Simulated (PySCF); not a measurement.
**RaO at other levels of theory**

Aim: see what other levels and later steps give for RaO.

Computed with PySCF 2.14.0. Level: each script names its method and basis.

4 further runs of the same task are left out: 2 for a known fault of the program, 2 that didn't finish.

### Step 1. The system as given

RaO: 2 atoms, charge 0, spin multiplicity 1.

Bond lengths: Ra1–O2 2.297 Å.

### Step 2. The run that the others are compared with

Input file input.py:

```python
from pyscf import gto, scf, mp

mol = gto.M(
    atom='Ra 0 0 0; O 0 0 2.297',
    basis='jorge-dzp-dkh',
    charge=0,
    spin=0,
    verbose=3,
)
mf = scf.RHF(mol)
mf = mf.sfx2c1e()
mf.kernel()
mp.MP2(mf).kernel()
mf.dip_moment()
print('orbital energies (hartree):', mf.mo_energy[..., max(0, mol.nelec[1]-3):mol.nelec[0]+3].round(4))
```

On the command line:

```console
> OMP_NUM_THREADS=1 python input.py
```

Output:

```text
converged SCF energy = -25036.6552938491
E(RMP2) = -25036.9929503939  E_corr = -0.337656544807578
E(SCS-RMP2) = -25036.9871052052  E_corr = -0.331811356096517
Dipole moment(X, Y, Z, Debye): -0.00000, -0.00000, -13.14417
orbital energies (hartree): [-0.1923 -0.1913 -0.1913  0.0261  0.1985  0.1985]
```

It took 2.1 s on 1 thread of Arm Neoverse V2, shared host; peak memory 0.17 GiB.

In short: E(SCF) = -25036.655294 Eh, E(MP2) − E(SCF) = -0.33766 Eh, μ = 13.14 D (of the SCF density).

The bond length is a typed value, not an optimised one.

### Step 3. Mn15 (RKS)

Variant 1 changes functional: none (Hartree–Fock) → mn15; SCF type: RHF → RKS; step after the SCF: mp2 → analyze.

Input file input.py:

```python
from pyscf import gto, dft

mol = gto.M(
    atom='Ra 0 0 0; O 0 0 2.297',
    basis='jorge-dzp-dkh',
    charge=0,
    spin=0,
    verbose=3,
)
mf = dft.RKS(mol, xc='mn15')
mf = mf.sfx2c1e()
mf.kernel()
mf.analyze()
print('orbital energies (hartree):', mf.mo_energy[..., max(0, mol.nelec[1]-3):mol.nelec[0]+3].round(4))
```

On the command line:

```console
> OMP_NUM_THREADS=1 python input.py
```

Output:

```text
converged SCF energy = -25057.8302439805
**** MO energy ****
MO #1   energy= -3824.55798757181  occ= 2
MO #2   energy= -698.03401476654   occ= 2
MO #3   energy= -594.530355429638  occ= 2
MO #4   energy= -594.530355429613  occ= 2
MO #5   energy= -594.530234218779  occ= 2
MO #6   energy= -172.145252143752  occ= 2
MO #7   energy= -142.818987358675  occ= 2
MO #8   energy= -142.818426401531  occ= 2
MO #9   energy= -142.818426401517  occ= 2
MO #10  energy= -114.498223752927  occ= 2
MO #11  energy= -114.498031008563  occ= 2
MO #12  energy= -114.498031008559  occ= 2
MO #13  energy= -114.497747862354  occ= 2
MO #14  energy= -114.497747861874  occ= 2
MO #15  energy= -41.5505218496173  occ= 2
MO #16  energy= -31.9599018292059  occ= 2
MO #17  energy= -31.9599018291596  occ= 2
MO #18  energy= -31.9593920334657  occ= 2
MO #19  energy= -21.1502757583626  occ= 2
MO #20  energy= -21.1502757533228  occ= 2
MO #21  energy= -21.1500319481859  occ= 2
MO #22  energy= -21.1498211630127  occ= 2
MO #23  energy= -21.1498211630024  occ= 2
MO #24  energy= -18.6194852638406  occ= 2
MO #25  energy= -10.2033301440294  occ= 2
MO #26  energy= -10.2033301439659  occ= 2
MO #27  energy= -10.2028451292647  occ= 2
MO #28  energy= -10.202844690723   occ= 2
MO #29  energy= -10.2025914310754  occ= 2
MO #30  energy= -10.2025914310649  occ= 2
MO #31  energy= -10.2025181058745  occ= 2
MO #32  energy= -8.79330886539132  occ= 2
MO #33  energy= -6.00916869940596  occ= 2
MO #34  energy= -6.00916869926063  occ= 2
MO #35  energy= -6.00219213026197  occ= 2
MO #36  energy= -2.5194749002441   occ= 2
MO #37  energy= -2.5194748521636   occ= 2
MO #38  energy= -2.51216680640327  occ= 2
MO #39  energy= -2.51216680638241  occ= 2
MO #40  energy= -2.50982755329029  occ= 2
MO #41  energy= -1.25974350248218  occ= 2
MO #42  energy= -0.724219834884    occ= 2
MO #43  energy= -0.662585762288502 occ= 2
MO #44  energy= -0.662585762249144 occ= 2
MO #45  energy= -0.580416950043617 occ= 2
MO #46  energy= -0.115351255979759 occ= 2
MO #47  energy= -0.115351255959157 occ= 2
MO #48  energy= -0.106704993105783 occ= 2
MO #49  energy= -0.00439835400271438 occ= 0
MO #50  energy= 0.112613325989957  occ= 0
MO #51  energy= 0.112613377619186  occ= 0
MO #52  energy= 0.159477309576674  occ= 0
MO #53  energy= 0.159477309608459  occ= 0
MO #54  energy= 0.194773541752487  occ= 0
MO #55  energy= 0.410848183624088  occ= 0
MO #56  energy= 0.488270210397623  occ= 0
MO #57  energy= 0.488270210433285  occ= 0
MO #58  energy= 0.657613829511122  occ= 0
MO #59  energy= 0.910245218480192  occ= 0
MO #60  energy= 0.91024521849101   occ= 0
MO #61  energy= 0.942190031590783  occ= 0
MO #62  energy= 1.70993017492598   occ= 0
MO #63  energy= 2.98932878455771   occ= 0
MO #64  energy= 2.98941056408067   occ= 0
MO #65  energy= 2.9969257065921    occ= 0
MO #66  energy= 2.9969257066043    occ= 0
MO #67  energy= 3.0559612855322    occ= 0
MO #68  energy= 32.1345613137996   occ= 0
MO #69  energy= 3219.79649077722   occ= 0
 ** Mulliken atomic charges  **
charge of    0Ra =      1.37251
charge of    1O =     -1.37251
Dipole moment(X, Y, Z, Debye): -0.00000, -0.00000, -10.78535
orbital energies (hartree): [-0.1154 -0.1154 -0.1067 -0.0044  0.1126  0.1126]
```

Wall time 7.8 s (1 thread of Arm Neoverse V2, shared host); peak memory 0.26 GiB.

This run: E(SCF) = -25057.830244 Eh, μ = 10.79 D.

### Step 4. MP2

Variant 2 changes frozen orbitals: none → 35.

input.py, as its differences from that of step 2:

```diff
@@ -12,3 +12,3 @@
 mf.kernel()
-mp.MP2(mf).kernel()
+mp.MP2(mf, frozen=35).kernel()
 mf.dip_moment()
```

On the command line:

```console
> OMP_NUM_THREADS=1 python input.py
```

Output:

```text
converged SCF energy = -25036.6552938491
E(RMP2) = -25036.9374000461  E_corr = -0.282106197055848
E(SCS-RMP2) = -25036.9218508633  E_corr = -0.266557014235068
Dipole moment(X, Y, Z, Debye): -0.00000, -0.00000, -13.14417
orbital energies (hartree): [-0.1923 -0.1913 -0.1913  0.0261  0.1985  0.1985]
```

Run time: 2 s. Hardware: 1 thread of Arm Neoverse V2, shared host.

This run: E(SCF) = -25036.655294 Eh (no change), E(MP2) − E(SCF) = -0.28211 Eh, μ = 13.14 D (of the SCF density).

### Step 5. CASCI

Variant 3 changes step after the SCF: mp2 → casci; active space: none → 6 electrons in 6 orbitals.

input.py, as its differences from that of step 2:

```diff
@@ -1,2 +1,2 @@
-from pyscf import gto, scf, mp
+from pyscf import gto, scf, mcscf
 
@@ -12,3 +12,5 @@
 mf.kernel()
-mp.MP2(mf).kernel()
+mc = mcscf.CASCI(mf, 6, 6)
+mc.kernel()
+mc.analyze()
 mf.dip_moment()
```

On the command line:

```console
> OMP_NUM_THREADS=1 python input.py
```

Output:

```text
converged SCF energy = -25036.6552938491
CASCI E = -25036.6553521601  E(CI) = -9.36797091435074  S^2 = 0.0000000
Dipole moment(X, Y, Z, Debye): -0.00000, -0.00000, -13.14417
orbital energies (hartree): [-0.1923 -0.1913 -0.1913  0.0261  0.1985  0.1985]
```

Wall time 2.1 s (1 thread of Arm Neoverse V2, shared host).

Outcome: E(SCF) = -25036.655294 Eh (no change), E(CAS) − E(SCF) = -0.00006 Eh, μ = 13.14 D (of the SCF density).

### Step 6. Population analysis

Variant 4 changes step after the SCF: mp2 → analyze.

Input file input.py:

```python
from pyscf import gto, scf

mol = gto.M(
    atom='Ra 0 0 0; O 0 0 2.297',
    basis='jorge-dzp-dkh',
    charge=0,
    spin=0,
    verbose=3,
)
mf = scf.RHF(mol)
mf = mf.sfx2c1e()
mf.kernel()
mf.analyze()
print('orbital energies (hartree):', mf.mo_energy[..., max(0, mol.nelec[1]-3):mol.nelec[0]+3].round(4))
```

On the command line:

```console
> OMP_NUM_THREADS=1 python input.py
```

Output:

```text
converged SCF energy = -25036.6552938491
**** MO energy ****
MO #1   energy= -3845.11179172436  occ= 2
MO #2   energy= -712.620737132438  occ= 2
MO #3   energy= -605.464772833672  occ= 2
MO #4   energy= -605.46466497662   occ= 2
MO #5   energy= -605.4646649766    occ= 2
MO #6   energy= -180.078446614705  occ= 2
MO #7   energy= -148.926696211637  occ= 2
MO #8   energy= -148.926422302076  occ= 2
MO #9   energy= -148.926422302063  occ= 2
MO #10  energy= -118.811485542282  occ= 2
MO #11  energy= -118.811400860583  occ= 2
MO #12  energy= -118.811400860582  occ= 2
MO #13  energy= -118.811254298624  occ= 2
MO #14  energy= -118.811254298615  occ= 2
MO #15  energy= -45.8239848540434  occ= 2
MO #16  energy= -35.3911872911435  occ= 2
MO #17  energy= -35.3911872911038  occ= 2
MO #18  energy= -35.3902852810676  occ= 2
MO #19  energy= -23.4835142276419  occ= 2
MO #20  energy= -23.4835142276366  occ= 2
MO #21  energy= -23.483040802008   occ= 2
MO #22  energy= -23.4830004352445  occ= 2
MO #23  energy= -23.4830004352287  occ= 2
MO #24  energy= -20.2928552820769  occ= 2
MO #25  energy= -11.347627730681   occ= 2
MO #26  energy= -11.3476277306186  occ= 2
MO #27  energy= -11.3471026067135  occ= 2
MO #28  energy= -11.3471026067072  occ= 2
MO #29  energy= -11.346756687598   occ= 2
MO #30  energy= -11.3467566875869  occ= 2
MO #31  energy= -11.346639081319   occ= 2
MO #32  energy= -9.7502938282994   occ= 2
MO #33  energy= -6.81763480835748  occ= 2
MO #34  energy= -6.81763480821799  occ= 2
MO #35  energy= -6.8105164438364   occ= 2
MO #36  energy= -2.91718690030229  occ= 2
MO #37  energy= -2.9171869002548   occ= 2
MO #38  energy= -2.91035852839527  occ= 2
MO #39  energy= -2.91035852837491  occ= 2
MO #40  energy= -2.90818428377494  occ= 2
MO #41  energy= -1.45702445672106  occ= 2
MO #42  energy= -0.956538677102601 occ= 2
MO #43  energy= -0.773807087912834 occ= 2
MO #44  energy= -0.773807087871575 occ= 2
MO #45  energy= -0.712644352429597 occ= 2
MO #46  energy= -0.192261178660721 occ= 2
MO #47  energy= -0.191341693499094 occ= 2
MO #48  energy= -0.191341693480821 occ= 2
MO #49  energy= 0.0261285753894143 occ= 0
MO #50  energy= 0.198510198922395  occ= 0
MO #51  energy= 0.198510198930052  occ= 0
MO #52  energy= 0.260876481590013  occ= 0
MO #53  energy= 0.260876481617208  occ= 0
MO #54  energy= 0.291078897447877  occ= 0
MO #55  energy= 0.559363482633279  occ= 0
MO #56  energy= 0.660787132528727  occ= 0
MO #57  energy= 0.660787132562613  occ= 0
MO #58  energy= 0.853904944680498  occ= 0
MO #59  energy= 1.16528169861106   occ= 0
MO #60  energy= 1.16528169862429   occ= 0
MO #61  energy= 1.19548246115098   occ= 0
MO #62  energy= 2.001227287225     occ= 0
MO #63  energy= 3.40295831672806   occ= 0
MO #64  energy= 3.40295831674708   occ= 0
MO #65  energy= 3.40825388170551   occ= 0
MO #66  energy= 3.4082538817247    occ= 0
MO #67  energy= 3.4703023041987    occ= 0
MO #68  energy= 34.7027816354307   occ= 0
MO #69  energy= 3269.0002310053    occ= 0
 ** Mulliken atomic charges  **
charge of    0Ra =      1.56848
charge of    1O =     -1.56848
Dipole moment(X, Y, Z, Debye): -0.00000, -0.00000, -13.14417
orbital energies (hartree): [-0.1923 -0.1913 -0.1913  0.0261  0.1985  0.1985]
```

Run time: 1.9 s. Hardware: 1 thread of Arm Neoverse V2, shared host.

Result: E(SCF) = -25036.655294 Eh (no change), μ = 13.14 D.

### Step 7. Comparison

```
                run  E(SCF) (hartree)  from base (eV)  gap (eV)  SCF dipole (D)                           after the SCF
               base     -25036.655294               0      5.92           13.14               MP2 correlation -9.188 eV
         mn15 (RKS)     -25057.830244  not comparable      2.78           10.79                                     n/a
                MP2     -25036.655294          0.0000      5.92           13.14  MP2 correlation -7.677 eV, core frozen
              CASCI     -25036.655294          0.0000      5.92           13.14             CASCI correlation -0.002 eV
population analysis     -25036.655294          0.0000      5.92           13.14                                     n/a
```

Wall time on 1 thread of Arm Neoverse V2, shared host, start-up included: base 2.1 s; mn15 (RKS) 7.8 s; MP2 2 s; CASCI 2.1 s; population analysis 1.9 s.

What this shows: Total energies of different functionals can't be compared with each other; differences within one functional can. The dearest run is “mn15 (RKS)”, at 7.8 s against 2.1 s.
